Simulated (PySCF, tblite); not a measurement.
# C₄H₇AlClF: geometry, infrared bands and NMR shifts

What infrared bands and NMR shifts should C₄H₇AlClF (`C/C(=C\F)[CH2][AlH][Cl]`) show?

Computed with tblite 0.8.0 and PySCF 2.14.0, with density-fitted response routines of our own, on a single molecule in the gas phase. Atoms are numbered from 0 throughout.

## Step 1: The starting structure

14 atoms, charge 0, multiplicity 1; geometry from: force field or distance geometry start.

Bonds of the start (Å): C0–C1 1.47, C1–C2 1.34, C2–F3 1.36, C1–C4 1.47, C4–Al5 2.01, Al5–Cl6 2.23, C0–H7 1.13, C0–H8 1.09, C0–H9 1.13, C2–H10 1.09, C4–H11 1.11, C4–H12 1.12, Al5–H13 1.63.

## Step 2: Geometry optimisation with GFN2-xTB

Job settings and geometry (Å):

```
{"job": {"kind": "relax", "xc": "GFN2-xTB", "basis": "xTB"}, "charge": 0, "multiplicity": 1}
C     -1.262200     1.099300    -0.006900
C     -0.591600    -0.213600     0.026600
C     -1.043600    -1.114700     0.907600
F     -2.100800    -0.867300     1.724000
C      0.558300    -0.594800    -0.804500
Al     2.148300     0.604600    -0.544300
Cl     2.673900     0.970500     1.595300
H     -2.368500     0.934500    -0.150500
H     -0.921000     1.761900    -0.806900
H     -1.186900     1.565100     1.022400
H     -0.554400    -2.085200     0.936000
H      0.927000    -1.618700    -0.567400
H      0.295600    -0.635700    -1.890500
H      3.425300     0.193500    -1.463000
```

Command:

```
> OMP_NUM_THREADS=1 python probes_run.py task.json out
```

One launch serves the whole session: the jobs run in the order shown.

What it wrote:

```text
step      E/eV     max force
  0    -612.01939    2.823
  1    -612.29268    2.333
  2    -612.54678    1.948
  3    -612.65056    1.179
  4    -612.72773    0.785
  5    -612.77123    0.546
  6    -612.79676    0.404
  7    -612.81174    0.313
  8    -612.82073    0.284
  9    -612.83069    0.310
 10    -612.84004    0.308
 11    -612.84998    0.334
 12    -612.86202    0.366
 13    -612.87611    0.396
 14    -612.88972    0.310
 15    -612.89994    0.334
 16    -612.90709    0.297
 17    -612.91304    0.201
 18    -612.91690    0.149
 19    -612.91954    0.157
 20    -612.92194    0.159
 21    -612.92419    0.144
 22    -612.92587    0.099
 23    -612.92705    0.075
 24    -612.92810    0.079
 25    -612.92921    0.083
 26    -612.93024    0.083
 27    -612.93101    0.062
 28    -612.93152    0.048
 29    -612.93189    0.047
 30    -612.93219    0.048
 31    -612.93250    0.045
 32    -612.93285    0.049
 33    -612.93330    0.060
 34    -612.93378    0.052
 35    -612.93419    0.058
 36    -612.93453    0.050
 37    -612.93487    0.055
 38    -612.93526    0.056
 39    -612.93573    0.067
 40    -612.93629    0.080
 41    -612.93699    0.081
 42    -612.93799    0.110
 43    -612.93949    0.120
 44    -612.94143    0.128
 45    -612.94349    0.130
 46    -612.94542    0.124
 47    -612.94712    0.124
 48    -612.94865    0.110
 49    -612.94985    0.090
 50    -612.95048    0.059
 51    -612.95082    0.052
 52    -612.95120    0.067
 53    -612.95175    0.089
 54    -612.95244    0.098
 55    -612.95311    0.076
 56    -612.95363    0.077
 57    -612.95408    0.054
 58    -612.95460    0.072
 59    -612.95530    0.083
 60    -612.95576    0.066
 61    -612.95613    0.073
 62    -612.95645    0.073
 63    -612.95692    0.089
 64    -612.95765    0.110
 65    -612.95866    0.094
 66    -612.95983    0.088
 67    -612.96121    0.112
 68    -612.96323    0.161
 69    -612.96453    0.293
 70    -612.96850    0.266
 71    -612.97180    0.159
 72    -612.97683    0.280
 73    -612.97861    0.219
 74    -612.98084    0.143
 75    -612.98269    0.355
 76    -612.98571    0.089
 77    -612.98706    0.094
 78    -612.98855    0.366
 79    -612.99241    0.084
 80    -612.99467    0.073
 81    -612.99280    0.496
 82    -613.00061    0.090
 83    -613.00258    0.081
 84    -612.99548    0.514
 85    -613.00464    0.088
 86    -613.00574    0.094
 87    -613.00624    0.284
 88    -613.00843    0.089
 89    -613.00923    0.079
 90    -613.01077    0.053
 91    -613.01097    0.026
 92    -613.01107    0.022
 93    -613.01118    0.020
 94    -613.01129    0.015
 95    -613.01138    0.026
 96    -613.01146    0.029
 97    -613.01158    0.037
 98    -613.01176    0.047
 99    -613.01205    0.053
100    -613.01235    0.039
101    -613.01261    0.035
102    -613.01273    0.024
103    -613.01276    0.017
104    -613.01281    0.026
105    -613.01287    0.019
106    -613.01295    0.019
107    -613.01298    0.019
108    -613.01305    0.019
109    -613.01312    0.021
110    -613.01321    0.029
111    -613.01335    0.034
112    -613.01357    0.041
113    -613.01383    0.044
114    -613.01404    0.034
115    -613.01416    0.026
116    -613.01426    0.028
117    -613.01439    0.030
118    -613.01457    0.034
119    -613.01478    0.043
120    -613.01499    0.038
121    -613.01524    0.054
122    -613.01555    0.062
123    -613.01593    0.059
124    -613.01630    0.067
125    -613.01658    0.066
126    -613.01675    0.033
127    -613.01682    0.030
128    -613.01692    0.019
129    -613.01696    0.012
130    -613.01698    0.009
```

Step by step: (not every step is listed)

```csv
step,energy from step 0 (eV),largest force (eV/Å)
0,0.0000,2.8231
1,-0.2733,2.3328
2,-0.5274,1.9482
3,-0.6312,1.1787
4,-0.7083,0.7850
5,-0.7518,0.5465
6,-0.7774,0.4037
7,-0.7923,0.3133
8,-0.8013,0.2843
19,-0.9001,0.1569
30,-0.9128,0.0485
41,-0.9176,0.0810
52,-0.9318,0.0667
63,-0.9375,0.0894
74,-0.9614,0.1434
85,-0.9852,0.0879
96,-0.9921,0.0292
107,-0.9936,0.0187
118,-0.9952,0.0336
125,-0.9972,0.0657
126,-0.9974,0.0326
127,-0.9974,0.0301
128,-0.9975,0.0194
129,-0.9976,0.0118
130,-0.9976,0.0087
```

Close pairs (by a distance rule), those that changed most:

| bond | before (Å) | after (Å) | change (Å) |
| --- | --- | --- | --- |
| Al5–Cl6 | 2.233 | 2.020 | -0.213 |
| Al5–H13 | 1.626 | 1.535 | -0.091 |
| C0–H9 | 1.132 | 1.086 | -0.046 |
| C0–H7 | 1.128 | 1.089 | -0.038 |
| C1–C4 | 1.469 | 1.494 | +0.025 |
| C4–H12 | 1.118 | 1.097 | -0.021 |
| C0–C1 | 1.475 | 1.495 | +0.021 |
| C4–H11 | 1.114 | 1.095 | -0.019 |

The next job starts from the end point, and lists it.

## Step 3: Harmonic vibrations with GFN2-xTB

Job settings and geometry (Å):

```
{"job": {"kind": "ir", "xc": "GFN2-xTB", "basis": "xTB"}, "charge": 0, "multiplicity": 1}
C     -1.057431     1.046572    -0.077301
C     -0.571783    -0.355465     0.109454
C     -1.018047    -1.134624     1.087418
F     -1.961418    -0.721176     1.963947
C      0.500691    -0.800498    -0.830310
Al     2.037241     0.442000    -0.426481
Cl     2.763133     0.727031     1.437154
H     -1.575623     1.151379    -1.029607
H     -0.186028     1.720451    -0.096734
H     -1.722968     1.351902     0.725315
H     -0.711989    -2.151547     1.278368
H      0.676086    -1.874886    -0.714869
H      0.170458    -0.638213    -1.863698
H      2.657000     1.236602    -1.584822
```

What it wrote:

```text
mode    cm-1     km/mol
  1      33.0      0.55
  2      39.6      0.59
  3      80.8      0.67
  4     138.5      2.92
  5     156.7      0.13
  6     242.6      2.04
  7     277.9      4.77
  8     337.5      7.66
  9     381.6     76.18
 10     444.0     27.49
 11     486.5     62.00
 12     541.1     29.70
 13     562.6     25.55
 14     638.1     35.80
 15     685.9    423.86
 16     761.7     27.91
 17     860.6      3.64
 18     996.4     11.57
 19    1019.5     43.74
 20    1049.8     58.44
 21    1104.3      9.98
 22    1128.5    124.30
 23    1207.4     52.33
 24    1291.3      2.75
 25    1395.5      8.69
 26    1425.9      3.90
 27    1447.9      4.41
 28    1464.9      1.92
 29    1710.7     29.55
 30    1832.1    335.60
 31    2848.0    147.83
 32    2898.2     26.31
 33    2933.5     11.17
 34    3009.1     16.83
 35    3052.9      5.24
 36    3090.6     22.62
```

Which atoms move in the most intense modes:

```csv
cm⁻¹,km/mol,atoms
382,76.2,"H13 56 %, Al5 16 %"
486,62.0,"H13 26 %, C4 25 %, H12 23 %"
686,423.9,"Al5 37 %, H13 28 %, C4 15 %, H12 11 %"
1050,58.4,"H11 21 %, C2 19 %, F3 14 %"
1128,124.3,"H11 35 %, C2 15 %, H10 15 %, C4 11 %"
1207,52.3,"C1 36 %, H10 33 %"
1832,335.6,H13 96 %
2848,147.8,H8 93 %
```

## Step 4: Shielding tensors: PBE0/pcSseg-1

The job, as its differences from that of step 3:

```diff
@@ -1,2 +1,2 @@
-{"job": {"kind": "ir", "xc": "GFN2-xTB", "basis": "xTB"}, "charge": 0, "multiplicity": 1}
+{"job": {"kind": "nmr", "xc": "PBE0", "basis": "pcSseg-1"}, "charge": 0, "multiplicity": 1}
 C     -1.057431     1.046572    -0.077301
```

Level: GIAO PBE0/pcSseg-1 NMR shielding, non-relativistic, gas phase.

What it wrote:

```text
coarse grid: 13024 points
cycle   1  E = -958.4286740063  dE =  6.875e-01  |g| = 5.419e-01  |ddm| = 3.369e+00
cycle   2  E = -958.4079512031  dE =  2.072e-02  |g| = 6.602e-01  |ddm| = 1.040e+00
cycle   3  E = -958.4932398375  dE = -8.529e-02  |g| = 8.103e-02  |ddm| = 5.667e-01
cycle   4  E = -958.4943841304  dE = -1.144e-03  |g| = 3.984e-02  |ddm| = 1.054e-01
cycle   5  E = -958.4947505463  dE = -3.664e-04  |g| = 9.858e-03  |ddm| = 4.145e-02
cycle   6  E = -958.4947671857  dE = -1.664e-05  |g| = 4.250e-03  |ddm| = 1.199e-02
cycle   7  E = -958.4947708864  dE = -3.701e-06  |g| = 4.891e-04  |ddm| = 4.056e-03
final grid: 117680 points
cycle   8  E = -958.5411504849  dE = -3.400e-05  |g| = 7.853e-03  |ddm| = 2.473e-02
cycle   9  E = -958.5411421280  dE =  8.357e-06  |g| = 9.972e-03  |ddm| = 1.568e-02
cycle  10  E = -958.5411646306  dE = -2.250e-05  |g| = 1.686e-03  |ddm| = 9.453e-03
cycle  11  E = -958.5411651429  dE = -5.124e-07  |g| = 3.295e-04  |ddm| = 1.740e-03
cycle  12  E = -958.5411651657  dE = -2.274e-08  |g| = 1.209e-04  |ddm| = 3.749e-04
cycle  13  E = -958.5411651687  dE = -3.003e-09  |g| = 2.713e-05  |ddm| = 1.071e-04
cycle  14  E = -958.5411651688  dE = -1.514e-10  |g| = 5.080e-06  |ddm| = 2.603e-05
converged SCF energy = -958.5411651688

GIAO shielding tensors (ppm)
atom      isotropic    diamagn.    paramagn.     s11        s22        s33       span
  0 C      163.847     247.594     -83.747    144.973    166.871    179.697     34.724
  1 C       65.074     264.081    -199.007    -34.611     69.809    160.023    194.633
  2 C       35.042     247.981    -212.940    -49.132     72.705     81.552    130.684
  3 F      305.646     473.102    -167.456    227.394    297.563    391.981    164.586
  4 C      161.075     250.041     -88.966    143.200    158.935    181.090     37.891
  5 Al     320.738     795.004    -474.266    247.641    352.959    361.612    113.972
  6 Cl     909.103    1149.195    -240.091    715.307    977.047   1034.956    319.649
  7 H       29.748      29.231       0.517     26.101     26.991     36.151     10.050
  8 H       31.036      31.168      -0.132     26.414     31.282     35.413      8.999
  9 H       28.610      30.117      -1.507     24.049     27.861     33.920      9.870
 10 H       24.949      31.034      -6.085     22.016     24.374     28.458      6.441
 11 H       30.069      31.168      -1.099     26.658     28.389     35.161      8.502
 12 H       30.176      30.575      -0.399     26.421     28.328     35.780      9.359
 13 H       26.384      27.995      -1.611     22.710     24.045     32.397      9.687
```

It took 41 s on 1 thread of Arm Neoverse N1, shared host; peak memory 0.75 GiB.

Shifts follow as δ = σ(reference) − σ, with reference shieldings (ppm) from runs at the same level and on the same kind of geometry: 1H TMS 31.72, 13C TMS 186.9, 19F CFCl3 170.9, 27Al AlH4- 490.0, 35Cl HCl 950. The references are single molecules in the gas phase, so shifts against H2O, NH3, PH3, H3PO4 or CFCl3 are not on the usual liquid scales and can be off by tens of ppm. Shifts against hydride references such as AlH4− lie on their own scale. Atoms listed in one row are averaged.

| atoms | environment | σ (ppm) | δ (ppm) |
| --- | --- | --- | --- |
| C2 | alkene CH | 35.0 | 151.9 |
| C1 | fully substituted alkene carbon | 65.1 | 121.9 |
| C4 | allylic sp3 CH2 bonded to Al | 161.1 | 25.9 |
| C0 | allylic methyl carbon | 163.8 | 23.1 |
| H10 | hydrogen on an alkene CH | 24.95 | 6.77 |
| H13 | hydrogen on an aluminium bonded to C, Cl | 26.38 | 5.33 |
| H7, H8, H9 | hydrogen on an allylic methyl carbon | 29.80 | 1.92 |
| H11, H12 | hydrogen on an allylic sp3 CH2 bonded to Al | 30.12 | 1.59 |
| F3 | vinylic fluorine | 305.6 | -134.7 |
| Al5 | aluminium bonded to C, Cl, H | 320.7 | 169.2 |
| Cl6 | chlorine bonded to Al | 909 | 41 |

The run also stored atomic charges by several schemes (e):

| atoms | Mulliken | IAO | Hirshfeld | ESP fit |
| --- | --- | --- | --- | --- |
| C0 | -0.16 | -0.41 | -0.11 | -0.38 |
| C1 | -0.49 | -0.03 | -0.03 | 0.18 |
| C2 | 0.33 | 0.10 | 0.02 | -0.20 |
| F3 | -0.29 | -0.28 | -0.09 | -0.12 |
| C4 | -0.46 | -0.61 | -0.21 | -0.59 |
| Al5 | 0.86 | 0.88 | 0.50 | 0.82 |
| Cl6 | -0.34 | -0.33 | -0.18 | -0.30 |

Mayer bond orders: C0–C1 1.04, C1–C2 1.84, C2–F3 0.93, C1–C4 1.02, C4–Al5 0.82, Al5–Cl6 1.04.

## Step 5: Results

```
                                                              quantity                         value
                             strongest single infrared mode (GFN2-xTB)          686 cm⁻¹, 424 km/mol
                                          zero-point energy (GFN2-xTB)                 59.4 kcal/mol
                                13C shifts against TMS (PBE0/pcSseg-1)  151.9, 121.9, 25.9, 23.1 ppm
1H shifts against TMS (PBE0/pcSseg-1, means over atoms taken as alike)    6.77, 5.33, 1.92, 1.59 ppm
                              19F shifts against CFCl3 (PBE0/pcSseg-1)                    -134.7 ppm
                             27Al shifts against AlH4- (PBE0/pcSseg-1)                     169.2 ppm
                               35Cl shifts against HCl (PBE0/pcSseg-1)                        41 ppm
```

**Reading.** The optimisation took 130 steps and gained 0.998 eV; among the close pairs (by a distance rule), Al5–Cl6 changed most, from 2.233 to 2.020 Å. All 36 modes are real, so the xTB geometry is a minimum. The strongest single mode, at 686 cm⁻¹, is carried by Al5, H13, C4, H12. GFN2-xTB is a fitted tight-binding method: band positions and strengths are rough. Its intensities can rank the bands wrongly. The most deshielded hydrogen is H10 (hydrogen on an alkene CH), at 6.77 ppm: attached to an sp2 carbon and in the plane of the double bond. At PBE0/pcSseg-1: The largest span, 320 ppm, is at Cl6, where the paramagnetic term is -240 ppm.
